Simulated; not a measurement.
# BH₃STe: an energy map over angle B1–Te2–S3 and dihedral B1–Te2–S3–H6

Aim: map the energy of BH₃STe, SMILES B[Te]S over two coordinates, and find its wells, ridges and stiffness.

Computed with an electronic-structure code. Level: RHF-MP2, frozen core/def2-TZVP.

## (1) Where the work starts

SMILES `B[Te]S`, 6 atoms, charge 0, spin multiplicity 1.

Atoms are counted from 1 here; the program's logs count them from 0.

Bond lengths: B1–Te2 2.110 Å, B1–H4 1.216 Å, B1–H5 1.210 Å, Te2–S3 2.466 Å, S3–H6 1.364 Å. Angles: Te2–B1–H4 114.9°, Te2–B1–H5 120.9°, H4–B1–H5 124.2°, B1–Te2–S3 100.6°, Te2–S3–H6 94.6°.

As a file:

```xyz
6
charge 0, multiplicity 1
B    -0.9070    0.3495   -0.9217
Te   -0.7461   -0.6651    0.9213
S     1.6922   -1.0139    1.0333
H    -2.0424    0.6249   -1.2570
H     0.0776    0.6137   -1.5743
H     1.9256    0.0910    1.7985
```

This geometry comes from a loose relaxation at PBE in a small basis, which is not shown.

## (2) The minimum at this level

File input.yaml:

```yaml
crystal:
  periodic: [false, false, false]
  atoms:
    - { symbol: B, position_ang: [-0.90698, 0.349464, -0.921739] }
    - { symbol: Te, position_ang: [-0.746054, -0.665145, 0.921259] }
    - { symbol: S, position_ang: [1.692184, -1.013928, 1.033296] }
    - { symbol: H, position_ang: [-2.042431, 0.62487, -1.257034] }
    - { symbol: H, position_ang: [0.077639, 0.613699, -1.574298] }
    - { symbol: H, position_ang: [1.925642, 0.09104, 1.798516] }
basis:
  gaussian: { orbitals: def2-TZVP }
hamiltonian:
  xc: hf
output:
  forces: true
correlation:
  method: mp2
relax:
  f_tol: 0.003
  max_steps: 120
```

Launch:

```sh
> dft run input.yaml --threads 1 --pin off --max-ram 2560MiB --backend cpu --events-out ev --progress --plain --runs-dir out
```

The log of the run:

```text
Warning: RAYON_NUM_THREADS=1 ignored (pool sized by the plan → 1); use --threads N
The last accepted step is kept in <dir> (removed where the run ends without a failure and the disk answers)
Engine: dft, aarch64-unknown-linux-gnu
Functional definition: HF
  exchange = exact_x
  correlation = 0
these checks for a lower state are left out or cut short: cluster_reference
1150 factors; integrals over basis functions are off by at most 3.2e-4 eV
mean field evaluation 1: about -18801.3126 eV, gradient 1.6e1 eV
mean field evaluation 2: about -18801.5223 eV, gradient 1.6e1 eV
mean field evaluation 4: about -18802.7604 eV, gradient 2.9e0 eV
mean field evaluation 8: about -18802.8020 eV, gradient 2.7e-1 eV
mean field -18802.80296611 eV, -690.9902640068 hartree, gradient 4.4e-6 eV, S^2 0.000000; 0 other end points of the search recorded, 0 dependent functions left out
10 core orbitals not correlated: weight in the atoms' cores, before any rotation towards them, 1.000 or more for the frozen orbitals, at most 0.000 for the correlated occupied ones
reference -18802.80296611 eV, -690.9902640068 hartree; 14, 14 occupied and 112, 112 virtual orbitals, 1150 factors
second order -19.95117004 eV of doubles, -0.00000000 eV of singles
the calculation of the forces begins
mean field evaluation 16: about -18802.5361 eV, gradient 1.4e0 eV
relax step   1: F+E_penalty+E_count = -18822.75413614 eV  Δ(F+E_penalty+E_count) = +0.000e0 eV  max|allowed force component| = 7.832e-1 eV/Å  Δτ_max = 0.0000 Å  (63 SCF iters, accepted)
these checks for a lower state are left out or cut short: starts, cluster_reference, orbital_swaps, neighbouring_geometries, increment
1150 factors; integrals over basis functions are off by at most 3.0e-4 eV
mean field -18802.80052165 eV, -690.9901741746 hartree, gradient 1.5e-6 eV, S^2 0.000000; 0 other end points of the search recorded, 0 dependent functions left out
10 core orbitals not correlated: weight in the atoms' cores, before any rotation towards them, 1.000 or more for the frozen orbitals, at most 0.000 for the correlated occupied ones
reference -18802.80052165 eV, -690.9901741746 hartree; 14, 14 occupied and 112, 112 virtual orbitals, 1150 factors
second order -19.99229467 eV of doubles, -0.00000000 eV of singles
the calculation of the forces begins
relax step   2: F+E_penalty+E_count = -18822.79281632 eV  Δ(F+E_penalty+E_count) = -3.868e-2 eV  max|allowed force component| = 6.736e-1 eV/Å  Δτ_max = 0.1123 Å  (61 SCF iters, accepted)
these checks for a lower state are left out or cut short: starts, cluster_reference, orbital_swaps, neighbouring_geometries, increment
1150 factors; integrals over basis functions are off by at most 2.9e-4 eV
mean field evaluation 32: about -18802.5726 eV, gradient 5.3e-2 eV
mean field -18802.84750965 eV, -690.9919009520 hartree, gradient 1.4e-6 eV, S^2 0.000000; 0 other end points of the search recorded, 0 dependent functions left out
10 core orbitals not correlated: weight in the atoms' cores, before any rotation towards them, 1.000 or more for the frozen orbitals, at most 0.000 for the correlated occupied ones
reference -18802.84750965 eV, -690.9919009520 hartree; 14, 14 occupied and 112, 112 virtual orbitals, 1150 factors
second order -19.96073806 eV of doubles, -0.00000000 eV of singles
the calculation of the forces begins
relax step   3: F+E_penalty+E_count = -18822.80824772 eV  Δ(F+E_penalty+E_count) = -1.543e-2 eV  max|allowed force component| = 2.704e-1 eV/Å  Δτ_max = 0.1275 Å  (61 SCF iters, accepted)
these checks for a lower state are left out or cut short: starts, cluster_reference, orbital_swaps, neighbouring_geometries, increment
1150 factors; integrals over basis functions are off by at most 3.6e-4 eV
mean field -18802.78357213 eV, -690.9895512912 hartree, gradient 1.5e-6 eV, S^2 0.000000; 0 other end points of the search recorded, 0 dependent functions left out
10 core orbitals not correlated: weight in the atoms' cores, before any rotation towards them, 1.000 or more for the frozen orbitals, at most 0.000 for the correlated occupied ones
reference -18802.78357213 eV, -690.9895512912 hartree; 14, 14 occupied and 112, 112 virtual orbitals, 1150 factors
second order -19.96083881 eV of doubles, -0.00000000 eV of singles
the calculation of the forces begins
relax step   4: F+E_penalty+E_count = -18822.74441094 eV  Δ(F+E_penalty+E_count) = +6.384e-2 eV  max|allowed force component| = 5.147e-1 eV/Å  Δτ_max = 0.2000 Å  (61 SCF iters, rejected (line search))
these checks for a lower state are left out or cut short: starts, cluster_reference, orbital_swaps, neighbouring_geometries, increment
1150 factors; integrals over basis functions are off by at most 3.0e-4 eV
mean field evaluation 64: about -18802.8512 eV, gradient 2.2e-6 eV
mean field -18802.85116622 eV, -690.9920353283 hartree, gradient 1.5e-6 eV, S^2 0.000000; 0 other end points of the search recorded, 0 dependent functions left out
10 core orbitals not correlated: weight in the atoms' cores, before any rotation towards them, 1.000 or more for the frozen orbitals, at most 0.000 for the correlated occupied ones
reference -18802.85116622 eV, -690.9920353283 hartree; 14, 14 occupied and 112, 112 virtual orbitals, 1150 factors
second order -19.96407863 eV of doubles, -0.00000000 eV of singles
the calculation of the forces begins
relax step   5: F+E_penalty+E_count = -18822.81524485 eV  Δ(F+E_penalty+E_count) = -6.997e-3 eV  max|allowed force component| = 1.126e-1 eV/Å  Δτ_max = 0.0379 Å  (63 SCF iters, accepted)
these checks for a lower state are left out or cut short: starts, cluster_reference, orbital_swaps, neighbouring_geometries, increment
1150 factors; integrals over basis functions are off by at most 3.3e-4 eV
mean field -18802.81525845 eV, -690.9907157421 hartree, gradient 1.5e-6 eV, S^2 0.000000; 0 other end points of the search recorded, 0 dependent functions left out
10 core orbitals not correlated: weight in the atoms' cores, before any rotation towards them, 1.000 or more for the frozen orbitals, at most 0.000 for the correlated occupied ones
reference -18802.81525845 eV, -690.9907157421 hartree; 14, 14 occupied and 112, 112 virtual orbitals, 1150 factors
second order -19.97226320 eV of doubles, -0.00000000 eV of singles
the calculation of the forces begins
relax step   6: F+E_penalty+E_count = -18822.78752165 eV  Δ(F+E_penalty+E_count) = +2.772e-2 eV  max|allowed force component| = 5.526e-1 eV/Å  Δτ_max = 0.0711 Å  (62 SCF iters, rejected (line search))
these checks for a lower state are left out or cut short: starts, cluster_reference, orbital_swaps, neighbouring_geometries, increment
1150 factors; integrals over basis functions are off by at most 2.9e-4 eV
mean field -18802.84950553 eV, -690.9919742990 hartree, gradient 1.5e-6 eV, S^2 0.000000; 0 other end points of the search recorded, 0 dependent functions left out
10 core orbitals not correlated: weight in the atoms' cores, before any rotation towards them, 1.000 or more for the frozen orbitals, at most 0.000 for the correlated occupied ones
reference -18802.84950553 eV, -690.9919742990 hartree; 14, 14 occupied and 112, 112 virtual orbitals, 1150 factors
second order -19.96620246 eV of doubles, -0.00000000 eV of singles
the calculation of the forces begins
relax step   7: F+E_penalty+E_count = -18822.81570799 eV  Δ(F+E_penalty+E_count) = -4.631e-4 eV  max|allowed force component| = 5.951e-2 eV/Å  Δτ_max = 0.0356 Å  (62 SCF iters, accepted)
these checks for a lower state are left out or cut short: starts, cluster_reference, orbital_swaps, neighbouring_geometries, increment
1150 factors; integrals over basis functions are off by at most 3.1e-4 eV
mean field evaluation 96: about -18802.5493 eV, gradient 2.3e0 eV
mean field -18802.84603652 eV, -690.9918468153 hartree, gradient 1.4e-6 eV, S^2 0.000000; 0 other end points of the search recorded, 0 dependent functions left out
10 core orbitals not correlated: weight in the atoms' cores, before any rotation towards them, 1.000 or more for the frozen orbitals, at most 0.000 for the correlated occupied ones
reference -18802.84603652 eV, -690.9918468153 hartree; 14, 14 occupied and 112, 112 virtual orbitals, 1150 factors
second order -19.96698603 eV of doubles, -0.00000000 eV of singles
the calculation of the forces begins
relax step   8: F+E_penalty+E_count = -18822.81302255 eV  Δ(F+E_penalty+E_count) = +2.685e-3 eV  max|allowed force component| = 8.402e-2 eV/Å  Δτ_max = 0.0500 Å  (63 SCF iters, rejected (line search))
these checks for a lower state are left out or cut short: starts, cluster_reference, orbital_swaps, neighbouring_geometries, increment
1150 factors; integrals over basis functions are off by at most 2.9e-4 eV
mean field -18802.85129405 eV, -690.9920400258 hartree, gradient 1.5e-6 eV, S^2 0.000000; 0 other end points of the search recorded, 0 dependent functions left out
10 core orbitals not correlated: weight in the atoms' cores, before any rotation towards them, 1.000 or more for the frozen orbitals, at most 0.000 for the correlated occupied ones
reference -18802.85129405 eV, -690.9920400258 hartree; 14, 14 occupied and 112, 112 virtual orbitals, 1150 factors
second order -19.96503608 eV of doubles, -0.00000000 eV of singles
the calculation of the forces begins
relax step   9: F+E_penalty+E_count = -18822.81633013 eV  Δ(F+E_penalty+E_count) = -6.221e-4 eV  max|allowed force component| = 1.502e-2 eV/Å  Δτ_max = 0.0151 Å  (63 SCF iters, accepted)
these checks for a lower state are left out or cut short: starts, cluster_reference, orbital_swaps, neighbouring_geometries, increment
1150 factors; integrals over basis functions are off by at most 3.0e-4 eV
mean field evaluation 128: about -18802.8515 eV, gradient 6.2e-4 eV
mean field -18802.85151457 eV, -690.9920481300 hartree, gradient 1.5e-6 eV, S^2 0.000000; 0 other end points of the search recorded, 0 dependent functions left out
10 core orbitals not correlated: weight in the atoms' cores, before any rotation towards them, 1.000 or more for the frozen orbitals, at most 0.000 for the correlated occupied ones
reference -18802.85151457 eV, -690.9920481300 hartree; 14, 14 occupied and 112, 112 virtual orbitals, 1150 factors
second order -19.96448583 eV of doubles, -0.00000000 eV of singles
the calculation of the forces begins
relax step  10: F+E_penalty+E_count = -18822.81600040 eV  Δ(F+E_penalty+E_count) = +3.297e-4 eV  max|allowed force component| = 2.606e-2 eV/Å  Δτ_max = 0.0195 Å  (63 SCF iters, rejected (line search))
these checks for a lower state are left out or cut short: starts, cluster_reference, orbital_swaps, neighbouring_geometries, increment
1150 factors; integrals over basis functions are off by at most 2.9e-4 eV
mean field -18802.85253392 eV, -690.9920855905 hartree, gradient 1.5e-6 eV, S^2 0.000000; 0 other end points of the search recorded, 0 dependent functions left out
10 core orbitals not correlated: weight in the atoms' cores, before any rotation towards them, 1.000 or more for the frozen orbitals, at most 0.000 for the correlated occupied ones
reference -18802.85253392 eV, -690.9920855905 hartree; 14, 14 occupied and 112, 112 virtual orbitals, 1150 factors
second order -19.96381488 eV of doubles, -0.00000000 eV of singles
the calculation of the forces begins
relax step  11: F+E_penalty+E_count = -18822.81634880 eV  Δ(F+E_penalty+E_count) = -1.867e-5 eV  max|allowed force component| = 7.125e-3 eV/Å  Δτ_max = 0.0063 Å  (63 SCF iters, accepted)
these checks for a lower state are left out or cut short: starts, cluster_reference, orbital_swaps, neighbouring_geometries, increment
1150 factors; integrals over basis functions are off by at most 3.0e-4 eV
mean field -18802.85151245 eV, -690.9920480520 hartree, gradient 1.5e-6 eV, S^2 0.000000; 0 other end points of the search recorded, 0 dependent functions left out
10 core orbitals not correlated: weight in the atoms' cores, before any rotation towards them, 1.000 or more for the frozen orbitals, at most 0.000 for the correlated occupied ones
reference -18802.85151245 eV, -690.9920480520 hartree; 14, 14 occupied and 112, 112 virtual orbitals, 1150 factors
second order -19.96460201 eV of doubles, -0.00000000 eV of singles
the calculation of the forces begins
mean field evaluation 160: about -18802.8515 eV, gradient 1.5e-6 eV
relax step  12: F+E_penalty+E_count = -18822.81611446 eV  Δ(F+E_penalty+E_count) = +2.343e-4 eV  max|allowed force component| = 2.370e-2 eV/Å  Δτ_max = 0.0114 Å  (62 SCF iters, rejected (line search))
these checks for a lower state are left out or cut short: starts, cluster_reference, orbital_swaps, neighbouring_geometries, increment
1150 factors; integrals over basis functions are off by at most 2.9e-4 eV
mean field -18802.85225109 eV, -690.9920751964 hartree, gradient 1.5e-6 eV, S^2 0.000000; 0 other end points of the search recorded, 0 dependent functions left out
10 core orbitals not correlated: weight in the atoms' cores, before any rotation towards them, 1.000 or more for the frozen orbitals, at most 0.000 for the correlated occupied ones
reference -18802.85225109 eV, -690.9920751964 hartree; 14, 14 occupied and 112, 112 virtual orbitals, 1150 factors
second order -19.96411579 eV of doubles, -0.00000000 eV of singles
the calculation of the forces begins
relax step  13: F+E_penalty+E_count = -18822.81636688 eV  Δ(F+E_penalty+E_count) = -1.807e-5 eV  max|allowed force component| = 5.103e-3 eV/Å  Δτ_max = 0.0043 Å  (63 SCF iters, accepted)
these checks for a lower state are left out or cut short: starts, cluster_reference, orbital_swaps, neighbouring_geometries, increment
1150 factors; integrals over basis functions are off by at most 2.9e-4 eV
mean field -18802.85208516 eV, -690.9920690987 hartree, gradient 1.5e-6 eV, S^2 0.000000; 0 other end points of the search recorded, 0 dependent functions left out
10 core orbitals not correlated: weight in the atoms' cores, before any rotation towards them, 1.000 or more for the frozen orbitals, at most 0.000 for the correlated occupied ones
reference -18802.85208516 eV, -690.9920690987 hartree; 14, 14 occupied and 112, 112 virtual orbitals, 1150 factors
second order -19.96427078 eV of doubles, -0.00000000 eV of singles
the calculation of the forces begins
relax step  14: F+E_penalty+E_count = -18822.81635594 eV  Δ(F+E_penalty+E_count) = +1.093e-5 eV  max|allowed force component| = 7.078e-3 eV/Å  Δτ_max = 0.0036 Å  (62 SCF iters, rejected (line search))
these checks for a lower state are left out or cut short: starts, cluster_reference, orbital_swaps, neighbouring_geometries, increment
1150 factors; integrals over basis functions are off by at most 2.9e-4 eV
mean field evaluation 192: about -18802.8522 eV, gradient 3.1e-6 eV
mean field -18802.85216253 eV, -690.9920719422 hartree, gradient 1.5e-6 eV, S^2 0.000000; 0 other end points of the search recorded, 0 dependent functions left out
10 core orbitals not correlated: weight in the atoms' cores, before any rotation towards them, 1.000 or more for the frozen orbitals, at most 0.000 for the correlated occupied ones
reference -18802.85216253 eV, -690.9920719422 hartree; 14, 14 occupied and 112, 112 virtual orbitals, 1150 factors
second order -19.96420627 eV of doubles, -0.00000000 eV of singles
the calculation of the forces begins
relax step  15: F+E_penalty+E_count = -18822.81636881 eV  Δ(F+E_penalty+E_count) = -1.932e-6 eV  max|allowed force component| = 7.754e-4 eV/Å  Δτ_max = 0.0007 Å  (63 SCF iters, accepted)
these checks for a lower state are left out or cut short: cluster_reference
1150 factors; integrals over basis functions are off by at most 2.9e-4 eV
mean field evaluation 224: about -18802.8522 eV, gradient 1.5e-6 eV
mean field -18802.85216253 eV, -690.9920719422 hartree, gradient 1.5e-6 eV, S^2 0.000000; 1 other end points of the search recorded, 0 dependent functions left out
10 core orbitals not correlated: weight in the atoms' cores, before any rotation towards them, 1.000 or more for the frozen orbitals, at most 0.000 for the correlated occupied ones
reference -18802.85216253 eV, -690.9920719422 hartree; 14, 14 occupied and 112, 112 virtual orbitals, 1150 factors
second order -19.96420627 eV of doubles, -0.00000000 eV of singles
the calculation of the forces begins
Total energy: -18822.81636881 eV, -691.7257429905 hartree
Atom 0 at    -0.893108     0.341360    -0.903122 Å, force    -0.000240    -0.000775    -0.000467 eV/Å
Atom 1 at    -0.724135    -0.658836     0.921370 Å, force    -0.000207     0.000558    -0.000276 eV/Å
Atom 2 at     1.645034    -0.974721     0.987739 Å, force     0.000430    -0.000387     0.000102 eV/Å
Atom 3 at    -1.998835     0.619139    -1.244739 Å, force    -0.000209     0.000097     0.000438 eV/Å
Atom 4 at     0.081198     0.589905    -1.532863 Å, force     0.000402     0.000380     0.000283 eV/Å
Atom 5 at     1.889845     0.083152     1.771615 Å, force    -0.000176     0.000127    -0.000079 eV/Å
Dipole moment:    -0.092878     0.146988     0.127739 e Å
Checks for a lower state left out: cluster_reference
```

Run time: 4.5 min. Hardware: 1 thread of Arm Neoverse N1, shared host; peak memory 0.37 GiB.

The steps of the relaxation: (the energy doesn't fall at every step)

```tsv
step	energy from step 1 (eV)	largest force component (eV/Å)
1	0.0000	0.7832
2	-0.0387	0.6736
3	-0.0541	0.2704
4	0.0097	0.5147
5	-0.0611	0.1126
6	-0.0334	0.5526
7	-0.0616	0.0595
8	-0.0589	0.0840
9	-0.0622	0.0150
10	-0.0619	0.0261
11	-0.0622	0.0071
12	-0.0620	0.0237
13	-0.0622	0.0051
14	-0.0622	0.0071
15	-0.0622	0.0008
```

Close pairs (by a distance rule), those that changed most:

```tsv
bond	before (Å)	after (Å)	change (Å)
Te2–S3	2.466	2.391	-0.075
B1–H4	1.216	1.190	-0.025
S3–H6	1.364	1.339	-0.025
B1–H5	1.210	1.186	-0.024
B1–Te2	2.110	2.088	-0.022
```

## (3) Plan of the scan

First coordinate, angle B1–Te2–S3: 13 values from 74.7 to 124.7 °. Second coordinate, dihedral B1–Te2–S3–H6: 12 values from −180 to 150 °, periodic.

Nothing else is relaxed (all other coordinates rigid). Energies count from the relaxed molecule at the same level. Points are written as (first, second).

Below, 3 of the grid's runs; all are launched alike.

## (4) Grid point (112.2°, −150°)

File input.yaml:

```yaml
crystal:
  periodic: [false, false, false]
  atoms:
    - { symbol: B, position_ang: [-1.338462, 0.341279, -0.804923] }
    - { symbol: Te, position_ang: [-0.724135, -0.658836, 0.92137] }
    - { symbol: S, position_ang: [1.645034, -0.974721, 0.987739] }
    - { symbol: H, position_ang: [-2.511277, 0.506418, -0.92211] }
    - { symbol: H, position_ang: [-0.532579, 0.698128, -1.599172] }
    - { symbol: H, position_ang: [1.599475, -2.110603, 1.695685] }
basis:
  gaussian: { orbitals: def2-TZVP }
hamiltonian:
  xc: hf
output:
  forces: true
correlation:
  method: mp2
```

Launch:

```sh
> dft run input.yaml --threads 1 --pin off --max-ram 2560MiB --backend cpu --events-out ev --progress --plain --runs-dir out
```

The log of the run:

```text
Warning: RAYON_NUM_THREADS=1 ignored (pool sized by the plan → 1); use --threads N
Engine: dft, aarch64-unknown-linux-gnu
Functional definition: HF
  exchange = exact_x
  correlation = 0
1046 factors; integrals over basis functions are off by at most 9.8e-4 eV
mean field evaluation 1: about -18801.1231 eV, gradient 1.7e1 eV
mean field evaluation 2: about -18801.3022 eV, gradient 1.7e1 eV
mean field evaluation 4: about -18802.6080 eV, gradient 3.1e0 eV
mean field evaluation 8: about -18802.6541 eV, gradient 2.8e-1 eV
mean field evaluation 16: about -18802.6552 eV, gradient 1.3e-6 eV
mean field -18802.65519831 eV, -690.9848336405 hartree, gradient 1.3e-6 eV, S^2 0.000000; 0 other end points of the search recorded, 0 dependent functions left out
10 core orbitals not correlated: weight in the atoms' cores, before any rotation towards them, 1.000 or more for the frozen orbitals, at most 0.000 for the correlated occupied ones
reference -18802.65519831 eV, -690.9848336405 hartree; 14, 14 occupied and 112, 112 virtual orbitals, 1046 factors
second order -19.97110385 eV of doubles, -0.00000000 eV of singles
the calculation of the forces begins
Total energy: -18822.62630216 eV, -691.7187581700 hartree
Atom 0 at    -1.338462     0.341279    -0.804923 Å, force     0.749889    -0.188758    -0.140317 eV/Å
Atom 1 at    -0.724135    -0.658836     0.921370 Å, force    -0.772637    -0.197539     0.423555 eV/Å
Atom 2 at     1.645034    -0.974721     0.987739 Å, force     0.303384     0.359395    -0.377320 eV/Å
Atom 3 at    -2.511277     0.506418    -0.922110 Å, force     0.032557    -0.016959     0.234363 eV/Å
Atom 4 at    -0.532579     0.698128    -1.599172 Å, force    -0.060066     0.057034    -0.081387 eV/Å
Atom 5 at     1.599475    -2.110603     1.695685 Å, force    -0.253127    -0.013173    -0.058894 eV/Å
Dipole moment:    -0.083098    -0.162868     0.120934 e Å
```

It took 15 s on 1 thread of Arm Neoverse N1, shared host; peak memory 0.32 GiB.

Energy on the map's scale: 4.4 kcal/mol.

[end of part 1 of 2]
